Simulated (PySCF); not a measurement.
# B, B⁺: excitation energies in x2c-TZVPPall, part 3 of 4

Aim: the excitation energy of boron from differences of total energies, at each level of theory, and how far each lands from the tabulated value where there is one.

PySCF 2.14.0; x2c-TZVPPall, the spin-free X2C one-electron Hamiltonian (Gaussian nucleus). The scripts are equivalent inputs of a driver's runs. Earlier steps stand in the parts before.

## 6. B⁺ [He] 2s1 2p1, method by method

Level: UHF.

The input, input.py:

```python
from pyscf import gto, scf, dft, mp, cc
import basis_set_exchange as bse
mol = gto.M(atom="B 0 0 0", charge=1, spin=2, symmetry="D2h",
            basis=gto.basis.parse(bse.get_basis("x2c-TZVPPall", elements=["B"], fmt="nwchem")),
            nucmod="G")
mf = scf.UHF(mol).sfx2c1e()
mf.irrep_nelec = {'Ag': (2, 1), 'B2u': (1, 0)}
mf.kernel()
```

The log of the run:

```text
damping factor = 0
level_shift factor = 0
DIIS = <class 'pyscf.scf.diis.CDIIS'>
diis_start_cycle = 1
diis_space = 10
diis_damp = 0
SCF conv_tol = 1e-09
SCF conv_tol_grad = None
number electrons alpha = 3  beta = 1
cycle= 1 E= -24.1279785194596  delta_E= -0.00211  |g|= 0.0141  |ddm|= 0.0307
cycle= 2 E= -24.1281427898955  delta_E= -0.000164  |g|= 0.00395  |ddm|= 0.00926
cycle= 3 E= -24.1281580232753  delta_E= -1.52e-05  |g|= 0.000148  |ddm|= 0.00393
cycle= 4 E= -24.1281580430244  delta_E= -1.97e-08  |g|= 7.73e-06  |ddm|= 0.000211
cycle= 5 E= -24.1281580430691  delta_E= -4.47e-11  |g|= 9.1e-07  |ddm|= 1.54e-05
converged SCF energy = -24.1281580430691  <S^2> = 2.0000108  2S+1 = 3.0000072
```

It used 0.11 s of CPU time after the integrals (shared host).

The occupied shells:

```tsv
shell	electrons	mean orbital energy (eV)	spread (eV)	rms radius (bohr)
1s α	1	-222.98	0	0.379
1s β	1	-220.98	0	0.379
2s α	1	-26.701	0	1.91
2p α	1	-20.579	0	1.98
```

⟨S²⟩ = 2.000, ⟨L²⟩ = 2.01.

Spin-orbit constants on these orbitals (cm⁻¹; bare nucleus, screened nucleus, mean field): 2p 33.72, 20.23, 15.41. To first order in LS coupling the lowest level has J = 0 and lies 0.00191 eV below the centre of the term.

Level: LDA.

input.py, as changed from the run before:

```diff
@@ -5,3 +5,3 @@
             nucmod="G")
-mf = scf.UHF(mol).sfx2c1e()
+mf = dft.UKS(mol, xc="LDA,VWN").sfx2c1e()
 mf.irrep_nelec = {'Ag': (2, 1), 'B2u': (1, 0)}
```

The log of the run:

```text
damping factor = 0
level_shift factor = 0
DIIS = <class 'pyscf.scf.diis.CDIIS'>
diis_start_cycle = 1
diis_space = 10
diis_damp = 0
SCF conv_tol = 1e-09
SCF conv_tol_grad = None
number electrons alpha = 3  beta = 1
XC functionals = LDA,VWN
    P. A. M. Dirac.,  Math. Proc. Cambridge Philos. Soc. 26, 376 (1930)
    F. Bloch.,  Z. Phys. 57, 545 (1929)
    S. H. Vosko, L. Wilk, and M. Nusair.,  Can. J. Phys. 58, 1200 (1980)
cycle= 1 E= -23.8931500101376  delta_E= -0.00297  |g|= 0.0211  |ddm|= 0.071
cycle= 2 E= -23.8931786730699  delta_E= -2.87e-05  |g|= 0.00282  |ddm|= 0.00916
cycle= 3 E= -23.8931794593424  delta_E= -7.86e-07  |g|= 7.98e-05  |ddm|= 0.00157
cycle= 4 E= -23.8931794632558  delta_E= -3.91e-09  |g|= 1.7e-06  |ddm|= 0.000147
cycle= 5 E= -23.8931794632576  delta_E= -1.77e-12  |g|= 1.96e-08  |ddm|= 3.01e-06
converged SCF energy = -23.8931794632576  <S^2> = 2.000006  2S+1 = 3.000004
```

CPU time 0.05 s on a shared host, the integrals not counted.

Level: PBE.

input.py, as changed from the run before:

```diff
@@ -5,3 +5,3 @@
             nucmod="G")
-mf = dft.UKS(mol, xc="LDA,VWN").sfx2c1e()
+mf = dft.UKS(mol, xc="PBE").sfx2c1e()
 mf.irrep_nelec = {'Ag': (2, 1), 'B2u': (1, 0)}
```

The log of the run:

```text
damping factor = 0
level_shift factor = 0
DIIS = <class 'pyscf.scf.diis.CDIIS'>
diis_start_cycle = 1
diis_space = 10
diis_damp = 0
SCF conv_tol = 1e-09
SCF conv_tol_grad = None
number electrons alpha = 3  beta = 1
XC functionals = PBE
    J. P. Perdew, K. Burke, and M. Ernzerhof.,  Phys. Rev. Lett. 77, 3865 (1996)
    J. P. Perdew, K. Burke, and M. Ernzerhof.,  Phys. Rev. Lett. 78, 1396 (1997)
    J. P. Perdew, K. Burke, and M. Ernzerhof.,  Phys. Rev. Lett. 77, 3865 (1996)
    J. P. Perdew, K. Burke, and M. Ernzerhof.,  Phys. Rev. Lett. 78, 1396 (1997)
cycle= 1 E= -24.1525573392363  delta_E= -0.00156  |g|= 0.0039  |ddm|= 0.0692
cycle= 2 E= -24.1525598362382  delta_E= -2.5e-06  |g|= 0.00032  |ddm|= 0.0034
cycle= 3 E= -24.1525598515772  delta_E= -1.53e-08  |g|= 1.33e-05  |ddm|= 0.000183
cycle= 4 E= -24.15255985169  delta_E= -1.13e-10  |g|= 1.79e-06  |ddm|= 2.48e-05
converged SCF energy = -24.15255985169  <S^2> = 2.0000034  2S+1 = 3.0000023
```

It used 0.06 s of CPU time after the integrals (shared host).

Level: PBE0.

input.py, as changed from the run before:

```diff
@@ -5,3 +5,3 @@
             nucmod="G")
-mf = dft.UKS(mol, xc="PBE").sfx2c1e()
+mf = dft.UKS(mol, xc="PBE0").sfx2c1e()
 mf.irrep_nelec = {'Ag': (2, 1), 'B2u': (1, 0)}
```

The log of the run:

```text
damping factor = 0
level_shift factor = 0
DIIS = <class 'pyscf.scf.diis.CDIIS'>
diis_start_cycle = 1
diis_space = 10
diis_damp = 0
SCF conv_tol = 1e-09
SCF conv_tol_grad = None
number electrons alpha = 3  beta = 1
XC functionals = PBE0
    C. Adamo and V. Barone.,  J. Chem. Phys. 110, 6158 (1999)
    M. Ernzerhof and G. E. Scuseria.,  J. Chem. Phys. 110, 5029 (1999)
cycle= 1 E= -24.1628872154605  delta_E= -0.00124  |g|= 0.00427  |ddm|= 0.0493
cycle= 2 E= -24.1628972573447  delta_E= -1e-05  |g|= 0.000424  |ddm|= 0.00488
cycle= 3 E= -24.1628974043794  delta_E= -1.47e-07  |g|= 2.94e-05  |ddm|= 0.00057
cycle= 4 E= -24.1628974049208  delta_E= -5.41e-10  |g|= 1.66e-06  |ddm|= 3.14e-05
converged SCF energy = -24.1628974049208  <S^2> = 2.0000035  2S+1 = 3.0000024
```

CPU time 0.07 s on a shared host, the integrals not counted.

Level: r2SCAN.

input.py, as changed from the run before:

```diff
@@ -5,3 +5,3 @@
             nucmod="G")
-mf = dft.UKS(mol, xc="PBE0").sfx2c1e()
+mf = dft.UKS(mol, xc="R2SCAN").sfx2c1e()
 mf.irrep_nelec = {'Ag': (2, 1), 'B2u': (1, 0)}
```

The log of the run:

```text
damping factor = 0
level_shift factor = 0
DIIS = <class 'pyscf.scf.diis.CDIIS'>
diis_start_cycle = 1
diis_space = 10
diis_damp = 0
SCF conv_tol = 1e-09
SCF conv_tol_grad = None
number electrons alpha = 3  beta = 1
XC functionals = R2SCAN
    J. W. Furness, A. D. Kaplan, J. Ning, J. P. Perdew, and J. Sun.,  J. Phys. Chem. Lett. 11, 8208-8215 (2020)
    J. W. Furness, A. D. Kaplan, J. Ning, J. P. Perdew, and J. Sun.,  J. Phys. Chem. Lett. 11, 9248-9248 (2020)
    J. W. Furness, A. D. Kaplan, J. Ning, J. P. Perdew, and J. Sun.,  J. Phys. Chem. Lett. 11, 8208-8215 (2020)
    J. W. Furness, A. D. Kaplan, J. Ning, J. P. Perdew, and J. Sun.,  J. Phys. Chem. Lett. 11, 9248-9248 (2020)
cycle= 1 E= -24.1887737498821  delta_E= -0.00143  |g|= 0.00421  |ddm|= 0.047
cycle= 2 E= -24.1887803091316  delta_E= -6.56e-06  |g|= 0.000356  |ddm|= 0.00376
cycle= 3 E= -24.1887803592235  delta_E= -5.01e-08  |g|= 2.51e-05  |ddm|= 0.000494
cycle= 4 E= -24.1887803593656  delta_E= -1.42e-10  |g|= 1.55e-06  |ddm|= 2.18e-05
converged SCF energy = -24.1887803593656  <S^2> = 2.0000113  2S+1 = 3.0000075
```

It used 0.14 s of CPU time after the integrals (shared host).

Level: M06-L.

input.py, as changed from the run before:

```diff
@@ -5,3 +5,3 @@
             nucmod="G")
-mf = dft.UKS(mol, xc="R2SCAN").sfx2c1e()
+mf = dft.UKS(mol, xc="M06L").sfx2c1e()
 mf.irrep_nelec = {'Ag': (2, 1), 'B2u': (1, 0)}
```

The log of the run:

```text
damping factor = 0
level_shift factor = 0
DIIS = <class 'pyscf.scf.diis.CDIIS'>
diis_start_cycle = 1
diis_space = 10
diis_damp = 0
SCF conv_tol = 1e-09
SCF conv_tol_grad = None
number electrons alpha = 3  beta = 1
XC functionals = M06L
    Y. Zhao and D. G. Truhlar.,  J. Chem. Phys. 125, 194101 (2006)
    Y. Zhao and D. G. Truhlar.,  J. Chem. Phys. 125, 194101 (2006)
    Y. Zhao and D. G. Truhlar.,  Theor. Chem. Acc. 120, 215 (2008)
cycle= 1 E= -24.1988301896874  delta_E= -0.00166  |g|= 0.00407  |ddm|= 0.0796
cycle= 2 E= -24.198842309885  delta_E= -1.21e-05  |g|= 0.000384  |ddm|= 0.00788
cycle= 3 E= -24.1988424252774  delta_E= -1.15e-07  |g|= 2.72e-05  |ddm|= 0.000551
cycle= 4 E= -24.1988424258845  delta_E= -6.07e-10  |g|= 2.35e-06  |ddm|= 0.000107
converged SCF energy = -24.1988424258845  <S^2> = 2.00004  2S+1 = 3.0000267
```

It used 0.14 s of CPU time after the integrals (shared host).

Level: B2PLYP.

input.py, as changed from the run before:

```diff
@@ -5,3 +5,3 @@
             nucmod="G")
-mf = dft.UKS(mol, xc="M06L").sfx2c1e()
+mf = dft.UKS(mol, xc="0.53*HF + 0.47*B88, 0.73*LYP").sfx2c1e()
 mf.irrep_nelec = {'Ag': (2, 1), 'B2u': (1, 0)}
```

The log of the run:

```text
damping factor = 0
level_shift factor = 0
DIIS = <class 'pyscf.scf.diis.CDIIS'>
diis_start_cycle = 1
diis_space = 10
diis_damp = 0
SCF conv_tol = 1e-09
SCF conv_tol_grad = None
number electrons alpha = 3  beta = 1
XC functionals = 0.53*HF + 0.47*B88, 0.73*LYP
    A. D. Becke.,  Phys. Rev. A 38, 3098 (1988)
    C. Lee, W. Yang, and R. G. Parr.,  Phys. Rev. B 37, 785 (1988)
    B. Miehlich, A. Savin, H. Stoll, and H. Preuss.,  Chem. Phys. Lett. 157, 200 (1989)
cycle= 1 E= -24.1756499314869  delta_E= -0.00148  |g|= 0.00724  |ddm|= 0.0435
cycle= 2 E= -24.1756893027933  delta_E= -3.94e-05  |g|= 0.00125  |ddm|= 0.00642
cycle= 3 E= -24.175690734188  delta_E= -1.43e-06  |g|= 5.17e-05  |ddm|= 0.0013
cycle= 4 E= -24.1756907368324  delta_E= -2.64e-09  |g|= 2.99e-06  |ddm|= 8.28e-05
cycle= 5 E= -24.1756907368384  delta_E= -5.98e-12  |g|= 9.57e-08  |ddm|= 6.3e-06
converged SCF energy = -24.1756907368384  <S^2> = 2.0000077  2S+1 = 3.0000051
```

It used 0.08 s of CPU time after the integrals (shared host).

Script and log cover the SCF part. The PT2 part, added by the driver, -0.00368 hartree before scaling by 0.27, brings the total to -24.176683 hartree.

Level: TPSSh.

input.py, as changed from the run before:

```diff
@@ -5,3 +5,3 @@
             nucmod="G")
-mf = dft.UKS(mol, xc="0.53*HF + 0.47*B88, 0.73*LYP").sfx2c1e()
+mf = dft.UKS(mol, xc="TPSSH").sfx2c1e()
 mf.irrep_nelec = {'Ag': (2, 1), 'B2u': (1, 0)}
```

The log of the run:

```text
damping factor = 0
level_shift factor = 0
DIIS = <class 'pyscf.scf.diis.CDIIS'>
diis_start_cycle = 1
diis_space = 10
diis_damp = 0
SCF conv_tol = 1e-09
SCF conv_tol_grad = None
number electrons alpha = 3  beta = 1
XC functionals = TPSSH
    V. N. Staroverov, G. E. Scuseria, J. Tao, and J. P. Perdew.,  J. Chem. Phys. 119, 12129 (2003)
cycle= 1 E= -24.2026185385598  delta_E= -0.0011  |g|= 0.00289  |ddm|= 0.0473
cycle= 2 E= -24.2026232427405  delta_E= -4.7e-06  |g|= 0.000227  |ddm|= 0.00327
cycle= 3 E= -24.2026232751663  delta_E= -3.24e-08  |g|= 1.95e-05  |ddm|= 0.000265
cycle= 4 E= -24.2026232752523  delta_E= -8.6e-11  |g|= 8.65e-07  |ddm|= 1.78e-05
converged SCF energy = -24.2026232752523  <S^2> = 2.0000054  2S+1 = 3.0000036
```

CPU time 0.15 s on a shared host, the integrals not counted.

Level: PW91.

input.py, as changed from the run before:

```diff
@@ -5,3 +5,3 @@
             nucmod="G")
-mf = dft.UKS(mol, xc="TPSSH").sfx2c1e()
+mf = dft.UKS(mol, xc="PW91,PW91").sfx2c1e()
 mf.irrep_nelec = {'Ag': (2, 1), 'B2u': (1, 0)}
```

The log of the run:

```text
damping factor = 0
level_shift factor = 0
DIIS = <class 'pyscf.scf.diis.CDIIS'>
diis_start_cycle = 1
diis_space = 10
diis_damp = 0
SCF conv_tol = 1e-09
SCF conv_tol_grad = None
number electrons alpha = 3  beta = 1
XC functionals = PW91,PW91
    J. P. Perdew. In P. Ziesche and H. Eschrig, editors, Proceedings of the 75. WE-Heraeus-Seminar and 21st Annual International Symposium on Electronic Structure of Solids, 11. Berlin, 1991. Akademie Verlag.
    J. P. Perdew, J. A. Chevary, S. H. Vosko, K. A. Jackson, M. R. Pederson, D. J. Singh, and C. Fiolhais.,  Phys. Rev. B 46, 6671 (1992)
    J. P. Perdew, J. A. Chevary, S. H. Vosko, K. A. Jackson, M. R. Pederson, D. J. Singh, and C. Fiolhais.,  Phys. Rev. B 48, 4978 (1993)
    J. P. Perdew. In P. Ziesche and H. Eschrig, editors, Proceedings of the 75. WE-Heraeus-Seminar and 21st Annual International Symposium on Electronic Structure of Solids, 11. Berlin, 1991. Akademie Verlag.
    J. P. Perdew, J. A. Chevary, S. H. Vosko, K. A. Jackson, M. R. Pederson, D. J. Singh, and C. Fiolhais.,  Phys. Rev. B 46, 6671 (1992)
    J. P. Perdew, J. A. Chevary, S. H. Vosko, K. A. Jackson, M. R. Pederson, D. J. Singh, and C. Fiolhais.,  Phys. Rev. B 48, 4978 (1993)
cycle= 1 E= -24.1754119132273  delta_E= -0.00168  |g|= 0.00325  |ddm|= 0.076
cycle= 2 E= -24.1754147795612  delta_E= -2.87e-06  |g|= 0.000221  |ddm|= 0.00404
cycle= 3 E= -24.1754148135871  delta_E= -3.4e-08  |g|= 3.3e-05  |ddm|= 0.000421
cycle= 4 E= -24.1754148143816  delta_E= -7.94e-10  |g|= 5.3e-06  |ddm|= 6.54e-05
converged SCF energy = -24.1754148143816  <S^2> = 2.0000031  2S+1 = 3.0000021
```

CPU time 0.07 s on a shared host, the integrals not counted.

## 7. B⁺ [He] 2s1 2p1, continued

Level: ROHF.

The log of the run:

```text
damping factor = 0
level_shift factor = 0
DIIS = <class 'pyscf.scf.diis.CDIIS'>
diis_start_cycle = 1
diis_space = 10
diis_damp = 0
SCF conv_tol = 1e-09
SCF conv_tol_grad = None
irrep_nelec {'Ag': (2, 1), 'B1g': (0, 0), 'B2g': (0, 0), 'B3g': (0, 0), 'Au': (0, 0), 'B1u': (0, 0), 'B2u': (1, 0), 'B3u': (0, 0)}
HOMO (B2u) = -0.424463311746787  LUMO (B3u) = -0.253792191541314
cycle= 1 E= -24.1280959331866  delta_E= 6.21e-05  |g|= 0.00064  |ddm|= 0.00387
HOMO (B2u) = -0.424462410654587  LUMO (B3u) = -0.253791376669203
cycle= 2 E= -24.1280959844279  delta_E= -5.12e-08  |g|= 3.74e-05  |ddm|= 0.000284
HOMO (B2u) = -0.424487977040071  LUMO (B3u) = -0.253808051074298
cycle= 3 E= -24.1280959846856  delta_E= -2.58e-10  |g|= 1.35e-06  |ddm|= 4.64e-05
converged SCF energy = -24.1280959846856
```

It used 0.01 s of CPU time after the integrals (shared host).

Restricted open-shell Hartree-Fock on the same occupation, started from the unrestricted density.

Level: MP2 (valence).

input.py, as its differences from that of step 6:

```diff
@@ -5,4 +5,5 @@
             nucmod="G")
-mf = dft.UKS(mol, xc="PW91,PW91").sfx2c1e()
+mf = scf.UHF(mol).sfx2c1e()
 mf.irrep_nelec = {'Ag': (2, 1), 'B2u': (1, 0)}
 mf.kernel()
+mp.UMP2(mf, frozen=1).kernel()
```

This step left no log, only its results.

With 2 electrons correlated, the MP2 correlation energy is -0.00292 hartree (-0.00292 same spin, 0.00000 opposite spin); the SCS form gives -0.00097. Largest pairs of shells: 2s-2p -0.0029, 2s-2s 0.0000, 2p-2p 0.0000.

Level: MP2 (valence and next inner shell).

input.py, as changed from the run before:

```diff
@@ -8,2 +8,2 @@
 mf.kernel()
-mp.UMP2(mf, frozen=1).kernel()
+mp.UMP2(mf, frozen=0).kernel()
```

The driver printed no log here.

With 4 electrons correlated, the MP2 correlation energy is -0.01760 hartree (-0.00333 same spin, -0.01427 opposite spin); the SCS form gives -0.01824. Largest pairs of shells: 1s-1s -0.0125, 2s-2p -0.0029, 1s-2s -0.0014, 1s-2p -0.0008, 2s-2s 0.0000.

(Part 3 of 4 ends here.)
